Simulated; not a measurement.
# triplet GeH2F− at 6 levels

Wanted: a comparison of 6 runs (U-wB97M-V/STO-3G, UBHLYP/STO-3G, UHSE06/STO-3G, UPBE/STO-3G, UPBE0/STO-3G, FCI/STO-3G) of triplet GeH2F−. 

The calculation is run with an electronic-structure code.

5 further runs of the same task are left out: 5 that didn't finish.

### Step 1. The structure to begin with

GeH2F−: 4 atoms, total charge -1, spin state triplet. SMILES of the parent species: `[F][GeH2-]`. The shape comes from GFN2-xTB, which is rough for such elements, and wasn't checked as a minimum. That shape belongs to the parent species and isn't relaxed for this state.

Bond lengths: F1–Ge2 1.943 Å. 

### Step 2. A single-point energy at U-wB97M-V/STO-3G (run 1)

job.yaml reads:

```yaml
basis:
  gaussian:
    orbitals: STO-3G
crystal:
  periodic: [false, false, false]
  atoms:
    - symbol: F
      position_ang: [0.083660, -0.585730, 1.616660]
    - symbol: Ge
      position_ang: [0.551710, -0.433670, -0.262640]
    - symbol: H
      position_ang: [-1.254550, -0.490040, -0.992470]
    - symbol: H
      position_ang: [0.619180, 1.509430, -0.361540]
accuracy: high
magnetization:
  spin_polarized: true
  initial_magnetization: 2
hamiltonian:
  xc: {name: wB97M-V}
total_charge: -1
```

Command:

```console
$ dft run job.yaml --threads 1 --pin off --max-ram 2610MiB --events-out events.jsonl --progress --plain --runs-dir runs
```

Output:

```text
Warning: RAYON_NUM_THREADS=1 ignored (pool sized by the plan → 1); use --threads N
Functional definition: wB97M-V
  name "wB97M-V"
  parameter omega = 0.3/bohr
  parameter cx = 0.15
  parameter cx01 = 1.007
  parameter cx10 = 0.259
  parameter css00 = 0.443
  parameter css04 = -1.437
  parameter css10 = -4.535
  parameter css20 = -3.390
  parameter css43 = 4.278
  parameter cos00 = 1.000
  parameter cos10 = 1.358
  parameter cos20 = 2.924
  parameter cos21 = -8.812
  parameter cos60 = -1.390
  parameter cos61 = 9.142
  parameter b = 6.0
  parameter c = 0.01
  gx(w, u) = 1 - cx + cx01*u + cx10*w
  gss(w, u) = css00 + css04*u^4 + css10*w + css20*w^2 + css43*w^4*u^3
  gos(w, u) = cos00 + cos10*w + (cos20 + cos21*u)*w^2 + (cos60 + cos61*u)*w^6
  exchange = spin_sum(e_x_unif_sr(omega)*gx(b97_w, b97_u_x)) + cx*exact_x_sr(omega) + exact_x_lr(omega)
  correlation = spin_sum(e_c_pw_mod_same_spin*gss(b97_w, b97_u_same))
      + integral(e_c_pw_mod_opposite_spin*gos(b97_w_opposite, b97_u_opposite)) + vv10(b, c)
345 factors; integrals over basis functions are off by at most 2.4e-8 eV
116 factors; integrals over basis functions are off by at most 1.2e-9 eV
mean field evaluation 1: about -58551.2811 eV, gradient 3.8e1 eV
mean field evaluation 2: about -58551.9210 eV, gradient 3.0e1 eV
mean field evaluation 4: about -58564.5629 eV, gradient 7.0e0 eV
mean field evaluation 8: about -58565.7745 eV, gradient 1.1e0 eV
mean field evaluation 16: about -58565.7867 eV, gradient 5.2e-2 eV
mean field evaluation 32: about -58565.8813 eV, gradient 7.2e-8 eV
mean field -58565.88133681 eV, -2152.2564417475 hartree, gradient 2.4e-8 eV, S^2 2.009974; 6 other end points of the search recorded, 0 dependent functions left out
reference -58565.88133899 eV, -2152.2564418276 hartree; 23, 21 occupied and 2, 4 virtual orbitals, 345 factors
Total energy: -58565.88133899 eV, -2152.2564418276 hartree
```

It took 34 s on 1 thread of Arm Neoverse V1, shared host; peak memory 0.46 GiB.

### Step 3. The energy at UBHLYP/STO-3G (run 2)

molecule.yaml reads:

```yaml
crystal:
  periodic: [false, false, false]
  atoms:
    - symbol: F
      position_ang: [0.083660, -0.585730, 1.616660]
    - symbol: Ge
      position_ang: [0.551710, -0.433670, -0.262640]
    - symbol: H
      position_ang: [-1.254550, -0.490040, -0.992470]
    - symbol: H
      position_ang: [0.619180, 1.509430, -0.361540]
basis:
  gaussian:
    orbitals: STO-3G
total_charge: -1
magnetization:
  spin_polarized: true
  initial_magnetization: 2
hamiltonian:
  xc: {name: BHLYP}
accuracy: high
```

Command:

```console
$ dft run molecule.yaml --threads 1 --pin off --max-ram 2610MiB --events-out events.jsonl --progress --plain --runs-dir runs
```

Output:

```text
Warning: RAYON_NUM_THREADS=1 ignored (pool sized by the plan → 1); use --threads N
Functional definition: BHLYP
  name "BHLYP"
  parameter a = 0.5
  exchange = (1 - a)*b88_x + a*exact_x
  correlation = lyp_c
345 factors; integrals over basis functions are off by at most 2.4e-8 eV
mean field evaluation 1: about -58550.1754 eV, gradient 3.9e1 eV
mean field evaluation 2: about -58555.8181 eV, gradient 1.9e1 eV
mean field evaluation 4: about -58563.6590 eV, gradient 9.1e0 eV
mean field evaluation 8: about -58564.9222 eV, gradient 3.9e-1 eV
mean field evaluation 16: about -58565.0166 eV, gradient 3.2e-2 eV
mean field evaluation 32: about -58565.0169 eV, gradient 5.6e-5 eV
mean field evaluation 64: about -58563.3317 eV, gradient 9.4e0 eV
mean field -58565.01689458 eV, -2152.2246740815 hartree, gradient 2.3e-8 eV, S^2 2.012323; 6 other end points of the search recorded, 0 dependent functions left out
reference -58565.01691192 eV, -2152.2246747187 hartree; 23, 21 occupied and 2, 4 virtual orbitals, 345 factors
Total energy: -58565.01691192 eV, -2152.2246747187 hartree
```

Run time: 3.9 s. Hardware: 1 thread of Arm Neoverse V1, shared host; peak memory 0.12 GiB.

Runs 3 to 5 aren't shown in full; the table further down has their settings and results.

### Step 4. A single-point energy at FCI/STO-3G (run 6)

run.yaml reads:

```yaml
crystal:
  periodic: [false, false, false]
  atoms:
    - symbol: F
      position_ang: [0.083660, -0.585730, 1.616660]
    - symbol: Ge
      position_ang: [0.551710, -0.433670, -0.262640]
    - symbol: H
      position_ang: [-1.254550, -0.490040, -0.992470]
    - symbol: H
      position_ang: [0.619180, 1.509430, -0.361540]
basis:
  gaussian:
    orbitals: STO-3G
total_charge: -1
magnetization:
  spin_polarized: true
  initial_magnetization: 2
correlation:
  method: fci
  frozen_orbitals: {F: 1, Ge: 9, H: 0}
accuracy: high
```

Command:

```console
$ dft run run.yaml --threads 1 --pin off --max-ram 2610MiB --events-out events.jsonl --progress --plain --runs-dir runs
```

Output (excerpt; [...] marks lines left out):

```text
Warning: RAYON_NUM_THREADS=1 ignored (pool sized by the plan → 1); use --threads N
Functional definition: HF
  name "HF"
[...]
345 factors; integrals over basis functions are off by at most 2.4e-8 eV
[...]
mean field -58517.61381854 eV, -2150.4826431682 hartree, gradient 2.2e-8 eV, S^2 2.058940; 6 other end points of the search recorded, 0 dependent functions left out
determinant -58517.61381854 eV, -2150.4826431682 hartree, with singles and doubles -58519.42487428 eV, -2150.5491982390 hartree
determinant -58517.23936529 eV, -2150.4688822651 hartree, with singles and doubles -58519.49988288 eV, -2150.5519547540 hartree
determinant -58517.61381854 eV, -2150.4826431682 hartree, with singles and doubles -58519.47798992 eV, -2150.5511502028 hartree
determinant -58517.23936529 eV, -2150.4688822651 hartree, with singles and doubles -58519.52246653 eV, -2150.5527846881 hartree
[...]
10 core orbitals not correlated: weight in the atoms' cores, before any rotation towards them, 1.000 or more for the frozen orbitals, at most 0.000 for the correlated occupied ones
reference -58517.50348386 eV, -2150.4785884433 hartree; 13, 11 occupied and 2, 4 virtual orbitals, 345 factors
state -58519.66637049 eV, -2150.5580730609 hartree
10 core orbitals not correlated: weight in the atoms' cores, before any rotation towards them, 1.000 or more for the frozen orbitals, at most 0.000 for the correlated occupied ones
state -58519.66618104 eV, -2150.5580660988 hartree
Total energy: -58519.66637049 eV, -2150.5580730609 hartree
```

It took 4.5 s on 1 thread of Arm Neoverse V1, shared host; peak memory 0.091 GiB.

### Step 5. Overview of the runs

| run | level | frozen core orbitals | energy (Eh) | ⟨S²⟩ | wall time |
| --- | --- | --- | --- | --- | --- |
| 1 | U-wB97M-V/STO-3G | – | -2152.256442 | 2.010 | 34 s |
| 2 | UBHLYP/STO-3G | – | -2152.224675 | 2.012 | 3.9 s |
| 3 | UHSE06/STO-3G | – | -2151.893404 | 2.011 | 11 s |
| 4 | UPBE/STO-3G | – | -2151.734783 | 2.004 | 9.9 s |
| 5 | UPBE0/STO-3G | – | -2151.900131 | 2.011 | 10 s |
| 6 | FCI/STO-3G | 10 | -2150.558073 | – | 4.5 s |

### Step 6. Summary of results

```
                                           quantity           value
                                run 6: total energy  -2150.55807 Eh
run 6: correlation energy (10 core orbitals frozen)       -79.5 mEh
```

**Reading.** Totals of different functionals can't be ranked against each other. In runs 1, 2, 3, 4, 5, 6 the basis is minimal, so the values are rough. All runs together took 74 s, the longest 34 s.
